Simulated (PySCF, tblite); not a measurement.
# SrH4F4 (+2), an ion with solvent molecules: infrared bands, interaction energy, NMR shifts, spin-spin couplings and electronic excitations, part 3 of 3

tblite 0.8.0 and PySCF 2.14.0. Atoms count from 0, parts from 1. Earlier steps stand in the parts before.

## 10. Counterpoise and decomposition: PW91/6-311+G(2d,p) Sr:def2-SVP

What the job is given:

```
{"job": {"kind": "inter", "xc": "PW91", "basis": {"default": "6-311+G(2d,p)", "Sr": "def2-SVP"}}, "charge": 2, "multiplicity": 1, "parts": [{"atoms": "0-0", "charge": 2, "multiplicity": 1}, {"atoms": "1-2", "charge": 0, "multiplicity": 1}, {"atoms": "3-4", "charge": 0, "multiplicity": 1}, {"atoms": "5-6", "charge": 0, "multiplicity": 1}, {"atoms": "7-8", "charge": 0, "multiplicity": 1}]}
Sr    -0.065635    -0.390481     1.523477
F      1.919805    -0.996761     2.744267
H      2.697052    -1.229889     3.217101
F     -1.886723     0.848795     2.493442
H     -2.602056     1.329525     2.866486
F      0.777409     1.289233     0.015333
H      1.098830     1.937300    -0.583555
F     -1.142227    -2.496100     1.071736
H     -1.554979    -3.320150     0.890721
```

Method: PW91/6-311+G(2d,p) Sr:def2-SVP interaction energy, counterpoise and uncorrected, gas phase.

The program printed:

```text
part 1, own basis, geometry of the cluster
coarse grid: 8088 points
cycle   1  E = -28.9413768129  dE = -1.018e+01  |g| = 1.928e+00  |ddm| = 3.461e+00
cycle   2  E = -30.0157681819  dE = -1.074e+00  |g| = 3.789e-01  |ddm| = 3.194e+00
cycle   3  E = -30.0713168867  dE = -5.555e-02  |g| = 1.906e-02  |ddm| = 7.646e-01
cycle   4  E = -30.0714533540  dE = -1.365e-04  |g| = 1.550e-04  |ddm| = 3.512e-02
cycle   5  E = -30.0714533635  dE = -9.569e-09  |g| = 2.228e-05  |ddm| = 1.721e-04
final grid: 14048 points
cycle   6  E = -30.0712427001  dE = -2.337e-08  |g| = 3.841e-05  |ddm| = 5.300e-04
cycle   7  E = -30.0712427006  dE = -5.004e-10  |g| = 8.894e-06  |ddm| = 9.121e-05
converged SCF energy = -30.0712427006

part 2, own basis, geometry of the cluster
coarse grid: 1712 points
cycle   1  E = -100.4003328823  dE = -5.364e-04  |g| = 5.536e-01  |ddm| = 6.522e-01
cycle   2  E = -100.2429557411  dE =  1.574e-01  |g| = 1.167e+00  |ddm| = 7.513e-01
cycle   3  E = -100.4490958569  dE = -2.061e-01  |g| = 2.742e-02  |ddm| = 5.148e-01
cycle   4  E = -100.4492236798  dE = -1.278e-04  |g| = 8.239e-03  |ddm| = 1.941e-02
cycle   5  E = -100.4492317557  dE = -8.076e-06  |g| = 1.730e-03  |ddm| = 4.040e-03
final grid: 16976 points
cycle   6  E = -100.4526960954  dE = -3.171e-05  |g| = 2.083e-03  |ddm| = 9.608e-03
cycle   7  E = -100.4526959994  dE =  9.599e-08  |g| = 2.302e-03  |ddm| = 1.906e-03
cycle   8  E = -100.4526966787  dE = -6.794e-07  |g| = 9.024e-04  |ddm| = 1.214e-03
cycle   9  E = -100.4526967876  dE = -1.088e-07  |g| = 1.939e-05  |ddm| = 3.255e-04
cycle  10  E = -100.4526967876  dE = -6.534e-11  |g| = 2.282e-06  |ddm| = 1.129e-05
converged SCF energy = -100.4526967876

part 3, own basis, geometry of the cluster
coarse grid: 1712 points
cycle   1  E = -100.4000022350  dE = -7.241e-04  |g| = 5.532e-01  |ddm| = 6.522e-01
cycle   2  E = -100.2430158532  dE =  1.570e-01  |g| = 1.166e+00  |ddm| = 7.506e-01
cycle   3  E = -100.4486822440  dE = -2.057e-01  |g| = 2.745e-02  |ddm| = 5.143e-01
cycle   4  E = -100.4488102935  dE = -1.280e-04  |g| = 8.221e-03  |ddm| = 1.941e-02
cycle   5  E = -100.4488183353  dE = -8.042e-06  |g| = 1.723e-03  |ddm| = 4.038e-03
final grid: 16976 points
cycle   6  E = -100.4526971108  dE = -3.038e-05  |g| = 1.756e-03  |ddm| = 1.004e-02
cycle   7  E = -100.4526973701  dE = -2.593e-07  |g| = 1.237e-03  |ddm| = 1.466e-03
cycle   8  E = -100.4526974789  dE = -1.088e-07  |g| = 9.674e-04  |ddm| = 8.541e-04
cycle   9  E = -100.4526976077  dE = -1.287e-07  |g| = 2.145e-05  |ddm| = 3.497e-04
cycle  10  E = -100.4526976077  dE = -8.160e-11  |g| = 2.979e-06  |ddm| = 1.337e-05
converged SCF energy = -100.4526976077

part 4, own basis, geometry of the cluster
coarse grid: 1712 points
cycle   1  E = -100.4003205260  dE = -5.595e-04  |g| = 5.535e-01  |ddm| = 6.522e-01
cycle   2  E = -100.2430444169  dE =  1.573e-01  |g| = 1.167e+00  |ddm| = 7.511e-01
cycle   3  E = -100.4490679601  dE = -2.060e-01  |g| = 2.742e-02  |ddm| = 5.146e-01
cycle   4  E = -100.4491959036  dE = -1.279e-04  |g| = 8.238e-03  |ddm| = 1.942e-02
cycle   5  E = -100.4492039729  dE = -8.069e-06  |g| = 1.732e-03  |ddm| = 4.035e-03
final grid: 16976 points
cycle   6  E = -100.4526974612  dE = -3.176e-05  |g| = 2.035e-03  |ddm| = 9.677e-03
cycle   7  E = -100.4526974215  dE =  3.967e-08  |g| = 2.166e-03  |ddm| = 1.839e-03
cycle   8  E = -100.4526980079  dE = -5.864e-07  |g| = 9.187e-04  |ddm| = 1.170e-03
cycle   9  E = -100.4526981211  dE = -1.132e-07  |g| = 1.958e-05  |ddm| = 3.313e-04
cycle  10  E = -100.4526981212  dE = -6.651e-11  |g| = 2.334e-06  |ddm| = 1.143e-05
converged SCF energy = -100.4526981212

part 5, own basis, geometry of the cluster
coarse grid: 1712 points
cycle   1  E = -100.4003574445  dE = -5.541e-04  |g| = 5.536e-01  |ddm| = 6.522e-01
cycle   2  E = -100.2429158261  dE =  1.574e-01  |g| = 1.167e+00  |ddm| = 7.514e-01
cycle   3  E = -100.4491263050  dE = -2.062e-01  |g| = 2.741e-02  |ddm| = 5.149e-01
cycle   4  E = -100.4492540850  dE = -1.278e-04  |g| = 8.243e-03  |ddm| = 1.941e-02
cycle   5  E = -100.4492621678  dE = -8.083e-06  |g| = 1.730e-03  |ddm| = 4.041e-03
final grid: 16976 points
cycle   6  E = -100.4526940408  dE = -3.237e-05  |g| = 2.115e-03  |ddm| = 9.543e-03
cycle   7  E = -100.4526939127  dE =  1.281e-07  |g| = 2.385e-03  |ddm| = 1.956e-03
cycle   8  E = -100.4526946522  dE = -7.395e-07  |g| = 8.950e-04  |ddm| = 1.243e-03
cycle   9  E = -100.4526947588  dE = -1.067e-07  |g| = 1.840e-05  |ddm| = 3.227e-04
cycle  10  E = -100.4526947589  dE = -5.873e-11  |g| = 2.326e-06  |ddm| = 1.100e-05
converged SCF energy = -100.4526947589

part 1, own basis, relaxed alone: E = -30.0712427006 (as before)

part 2, own basis, relaxed alone
coarse grid: 1712 points
cycle   1  E = -100.4009832720  dE =  1.020e-02  |g| = 5.546e-01  |ddm| = 6.577e-01
cycle   2  E = -100.2518251892  dE =  1.492e-01  |g| = 1.147e+00  |ddm| = 7.409e-01
cycle   3  E = -100.4492585227  dE = -1.974e-01  |g| = 2.695e-02  |ddm| = 5.049e-01
cycle   4  E = -100.4493830769  dE = -1.246e-04  |g| = 7.894e-03  |ddm| = 1.918e-02
cycle   5  E = -100.4493904339  dE = -7.357e-06  |g| = 1.674e-03  |ddm| = 3.987e-03
final grid: 16976 points
cycle   6  E = -100.4526277284  dE = -3.254e-05  |g| = 2.852e-03  |ddm| = 9.325e-03
cycle   7  E = -100.4526265278  dE =  1.201e-06  |g| = 4.127e-03  |ddm| = 2.811e-03
cycle   8  E = -100.4526289108  dE = -2.383e-06  |g| = 6.923e-04  |ddm| = 1.807e-03
cycle   9  E = -100.4526289734  dE = -6.258e-08  |g| = 2.150e-05  |ddm| = 2.574e-04
cycle  10  E = -100.4526289735  dE = -7.820e-11  |g| = 2.568e-06  |ddm| = 1.234e-05
converged SCF energy = -100.4526289735

part 3, own basis, relaxed alone: E = -100.4526289735 (as before)

part 4, own basis, relaxed alone: E = -100.4526289735 (as before)

part 5, own basis, relaxed alone: E = -100.4526289735 (as before)

cluster
final grid: 81952 points
cycle   1  E = -432.0515193189  dE = -5.841e-02  |g| = 3.086e-01  |ddm| = 1.278e+00
cycle   2  E = -432.0491196889  dE =  2.400e-03  |g| = 3.830e-01  |ddm| = 4.362e-01
cycle   3  E = -432.0699274114  dE = -2.081e-02  |g| = 1.039e-01  |ddm| = 1.870e-01
cycle   4  E = -432.0715261495  dE = -1.599e-03  |g| = 2.862e-03  |ddm| = 5.347e-02
cycle   5  E = -432.0715273988  dE = -1.249e-06  |g| = 2.694e-04  |ddm| = 2.310e-03
cycle   6  E = -432.0715274138  dE = -1.492e-08  |g| = 7.674e-05  |ddm| = 5.215e-04
cycle   7  E = -432.0715274146  dE = -8.491e-10  |g| = 4.578e-05  |ddm| = 1.471e-04
cycle   8  E = -432.0715274149  dE = -2.721e-10  |g| = 1.048e-05  |ddm| = 2.305e-05
converged SCF energy = -432.0715274149

part 1 in the basis of the cluster
final grid: 81952 points
cycle   1  E = -30.0713235328  dE = -8.090e-05  |g| = 9.410e-04  |ddm| = 9.771e-02
cycle   2  E = -30.0713237921  dE = -2.593e-07  |g| = 2.254e-04  |ddm| = 3.024e-03
cycle   3  E = -30.0713238085  dE = -1.641e-08  |g| = 1.692e-05  |ddm| = 6.975e-04
cycle   4  E = -30.0713238086  dE = -6.852e-11  |g| = 8.166e-06  |ddm| = 6.325e-05
converged SCF energy = -30.0713238086

part 2 in the basis of the cluster
final grid: 81952 points
cycle   1  E = -100.4530567607  dE = -4.070e-04  |g| = 1.438e-03  |ddm| = 2.219e-01
cycle   2  E = -100.4530569386  dE = -1.779e-07  |g| = 1.700e-03  |ddm| = 3.556e-03
cycle   3  E = -100.4530573118  dE = -3.732e-07  |g| = 5.543e-04  |ddm| = 9.179e-04
cycle   4  E = -100.4530573557  dE = -4.387e-08  |g| = 5.444e-05  |ddm| = 2.170e-04
cycle   5  E = -100.4530573561  dE = -4.361e-10  |g| = 1.048e-05  |ddm| = 4.296e-05
converged SCF energy = -100.4530573561

part 3 in the basis of the cluster
final grid: 81952 points
cycle   1  E = -100.4531148387  dE = -4.032e-04  |g| = 1.378e-03  |ddm| = 2.134e-01
cycle   2  E = -100.4531150385  dE = -1.998e-07  |g| = 1.625e-03  |ddm| = 3.507e-03
cycle   3  E = -100.4531153812  dE = -3.427e-07  |g| = 5.338e-04  |ddm| = 8.792e-04
cycle   4  E = -100.4531154218  dE = -4.061e-08  |g| = 5.478e-05  |ddm| = 2.120e-04
cycle   5  E = -100.4531154223  dE = -4.409e-10  |g| = 9.601e-06  |ddm| = 4.153e-05
converged SCF energy = -100.4531154223

part 4 in the basis of the cluster
final grid: 81952 points
cycle   1  E = -100.4530561907  dE = -3.941e-04  |g| = 1.367e-03  |ddm| = 2.034e-01
cycle   2  E = -100.4530563877  dE = -1.970e-07  |g| = 1.590e-03  |ddm| = 3.404e-03
cycle   3  E = -100.4530567113  dE = -3.236e-07  |g| = 5.348e-04  |ddm| = 8.590e-04
cycle   4  E = -100.4530567522  dE = -4.090e-08  |g| = 5.404e-05  |ddm| = 2.110e-04
cycle   5  E = -100.4530567527  dE = -4.259e-10  |g| = 1.038e-05  |ddm| = 4.005e-05
converged SCF energy = -100.4530567527

part 5 in the basis of the cluster
final grid: 81952 points
cycle   1  E = -100.4530892036  dE = -3.969e-04  |g| = 1.357e-03  |ddm| = 2.082e-01
cycle   2  E = -100.4530894012  dE = -1.976e-07  |g| = 1.593e-03  |ddm| = 3.414e-03
cycle   3  E = -100.4530897284  dE = -3.271e-07  |g| = 5.265e-04  |ddm| = 8.586e-04
cycle   4  E = -100.4530897680  dE = -3.959e-08  |g| = 5.464e-05  |ddm| = 2.097e-04
cycle   5  E = -100.4530897684  dE = -4.373e-10  |g| = 9.922e-06  |ddm| = 3.986e-05
converged SCF energy = -100.4530897684

Interaction energy (kcal/mol)
  counterpoise     -117.899
  uncorrected      -118.956
  dispersion part     0.000
  deformation        -0.170
  binding          -118.069

Decomposition of the uncorrected value (kcal/mol)
  electrostatic    -109.327
  Pauli              39.577
  orbital           -49.206
  dispersion          0.000

Charge of each part in the cluster: 1.879 0.030 0.030 0.030 0.030
```

Wall time 21 s (1 thread of Intel Xeon Platinum 8259CL at 2.50GHz, shared host); peak memory 0.5 GiB.

In short: -117.9 kcal/mol with counterpoise, basis-set superposition error 1.06.

## 11. Side by side

Energies in kcal/mol, with wall time:

| run | counterpoise | BSSE | electrostatic | Pauli | orbital | dispersion | time |
| --- | --- | --- | --- | --- | --- | --- | --- |
| PBE0-D3(BJ)/def2-TZVP | -120.8 | 3.09 | -113.7 | 38.20 | -46.62 | -1.78 | 29 s |
| PW91/6-311+G(2d,p) Sr:def2-SVP | -117.9 | 1.06 | -109.3 | 39.58 | -49.21 | – | 21 s |

## 12. Summary of results

What follows sums up all 3 parts.

```
                                                   quantity                                                         value
                                  binding energy (GFN2-xTB)  -469.2 kcal/mol (rough: tight binding is poor for bare ions)
                  strongest single infrared mode (GFN2-xTB)                                                      434 cm⁻¹
                       rotational constants (main isotopes)                                          1.77, 1.70, 1.30 GHz
   interaction energy, counterpoise (PBE0-D3(BJ)/def2-TZVP)                                               -120.8 kcal/mol
                                        superposition error                                                 3.09 kcal/mol
                          binding energy (with deformation)                                               -119.8 kcal/mol
            ΔG of binding, 298 K, 1 atm (xTB thermal terms)                                                -87.3 kcal/mol
             1H shifts against TMS (PBE0/def2-SVP+pcSseg-1)                                    7.00, 7.00, 7.00, 7.00 ppm
          19F shifts against CFCl3 (PBE0/def2-SVP+pcSseg-1)                            -216.4, -216.6, -216.7, -216.9 ppm
                            largest proton shift on binding                                                 H8, +4.99 ppm
      largest coupling of the table (B3LYP/def2-TZVP+pcJ-1)                                       1J(F,H) F1–H2, 627.4 Hz
                         lowest singlet (wB97X-D/def2-SVPD)                                  11.94 eV (104 nm), f = 0.001
                   brightest single state of those computed                                  state 6, 12.03 eV, f = 0.088
                                             lowest triplet                                                      11.61 eV
      strongest single infrared mode (PBE0-D3(BJ)/def2-SVP)                                                     3889 cm⁻¹
range of the interaction energy over the runs of this table                                     -120.8 to -117.9 kcal/mol
```

In the one minimum found, at its xTB geometry, the leading contact, judged by the atoms' radii, is Sr0···F3 (bond, 2.21 Å). Further contacts there: Sr0···F1 (bond, 2.21 Å), Sr0···F5 (bond, 2.21 Å). A later relaxation moves these distances. No mode is imaginary at GFN2-xTB; the softest lies at 46 cm⁻¹. Over 14 steps the energy fell by 0.735 eV; of the close pairs, Sr0–F1 changed most, 2.211 to 2.408 Å. Of the attraction, electrostatic 70 %, orbital 29 %, dispersion 1 %; Pauli repulsion takes back 38.20 kcal/mol. With harmonic xTB thermal terms the free energy of binding in the gas phase is about -87.3 kcal/mol; soft modes make that rough. Tight binding gave -469.2 kcal/mol, far from this level. On binding (GIAO PBE0/pcSseg-1 Sr:def2-SVP NMR shielding, core potentials from Rb on, gas phase), H8 moves most among the protons, 4.99 ppm downfield. Density functionals describe couplings to fluorine poorly, F–F couplings above all, so those rows are rough. The first singlet state (HOMO→LUMO 0.69) lies at 11.94 eV and is weak; of the 6 states computed, the strongest absorption comes from states 4 to 6 together at 12.03 eV (the last computed, so partners may be missing). The lowest triplet lies 0.34 eV below the lowest singlet (triplets in Tamm-Dancoff, singlets in full TDDFT). At PBE0-D3(BJ)/def2-SVP the lowest mode is imaginary (14i cm⁻¹), so the geometry is not a minimum there. The interaction energy runs from -120.8 (PBE0-D3(BJ)/def2-TZVP) to -117.9 kcal/mol (PW91/6-311+G(2d,p) Sr:def2-SVP). Some runs hold a dispersion term and some don't. Outside the core-level steps, atoms from Rb on carry core potentials, lighter ones are non-relativistic, and spin-orbit coupling is left out. Spin-orbit coupling is left out, which matters for shieldings and couplings at and beside the heavy atoms.
